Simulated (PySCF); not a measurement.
# CaCl (calcium monochloride) at U-wB97X-V/STO-3G

What is the vertical ionisation energy of CaCl (calcium monochloride) at U-wB97X-V/STO-3G? The job is set up through a Python script.

The calculation is run with PySCF 2.14.0.

### Step 1. The structure to begin with

CaCl: 2 atoms, total charge 0, spin state doublet. SMILES: `[Cl][Ca]`. The shape comes from GFN2-xTB, which is rough for such elements, and wasn't checked as a minimum.

Bond lengths: Cl1–Ca2 2.364 Å.

### Step 2. The energy at U-wB97X-V/STO-3G

The input, job.py:

```python
from pyscf import gto, dft

mol = gto.M(
    atom='Cl 0.000000 0.000000 0.000000; Ca 0.000000 0.000000 2.364380',
    max_memory=1860,
    spin=1,
    verbose=3,
    basis='sto-3g',
)

mf = dft.UKS(mol, xc='wb97x-v')
mf.nlcgrids.level = 1
mf.conv_tol = 1e-10
mf.grids.level = 5
mf.kernel()
if not mf.converged:
    mf = mf.newton().run(mf.mo_coeff, mf.mo_occ)

e_final = mf.e_tot
print('E(%s) = %.9f' % ('WB97X-V', e_final))
```

The run is started by

```sh
$ OMP_NUM_THREADS=1 python job.py
```

The log of the run:

```text
converged SCF energy = -1125.82198264717  <S^2> = 0.7514504  2S+1 = 2.0014499
E(WB97X-V) = -1125.821982647
```

Wall time 15 s (1 thread of Intel Xeon Platinum 8259CL at 2.50GHz (Skylake/Cascade Lake), shared host); peak memory 0.19 GiB.

### Step 3. The singlet cation, same level

The input, start.xyz:

```xyz
2
CaCl
Cl     0.000000     0.000000     0.000000
Ca     0.000000     0.000000     2.364380
```

The input, run.py:

```python
from pyscf import gto, dft

mol = gto.M(
    atom='start.xyz',
    basis='sto-3g',
    spin=0,
    charge=1,
    max_memory=1860,
    verbose=3,
)

calc0 = dft.RKS(mol)
calc0.xc = 'wb97x-v'
calc0.conv_tol = 1e-10
calc0.nlcgrids.level = 1
calc0.grids.level = 5
calc0.kernel()
if not calc0.converged:
    calc0 = calc0.newton().run(calc0.mo_coeff, calc0.mo_occ)

e_tot = calc0.e_tot
print('Final energy', e_tot)
```

The run is started by

```sh
$ OMP_NUM_THREADS=1 python run.py
```

The log of the run:

```text
converged SCF energy = -1125.62685684751
Final energy -1125.6268568475139
```

Wall time 13 s (1 thread of Intel Xeon Platinum 8259CL at 2.50GHz (Skylake/Cascade Lake), shared host); peak memory 0.19 GiB.

### Step 4. What came out

At U-wB97X-V/STO-3G:

| quantity | value |
| --- | --- |
| doublet CaCl: total energy | -1125.82198 Eh |
| doublet CaCl: dipole moment | 4.36 D |
| doublet CaCl: HOMO energy (highest over α and β) | -5.07 eV |
| doublet CaCl: LUMO energy (lowest over α and β) | 1.17 eV |
| doublet CaCl: ⟨S²⟩ | 0.751 |
| singlet cation: total energy | -1125.62686 Eh |
| singlet cation: HOMO energy | -13.06 eV |
| singlet cation: LUMO energy | -5.56 eV |
| singlet cation: HOMO–LUMO gap | 7.50 eV |
| vertical ionisation energy (to the singlet cation) | 5.310 eV |

**Reading.** Removing an electron at fixed nuclei costs 5.31 eV (122 kcal/mol). The negative HOMO energy of the first species, 5.07 eV, lies 0.24 eV below that difference.
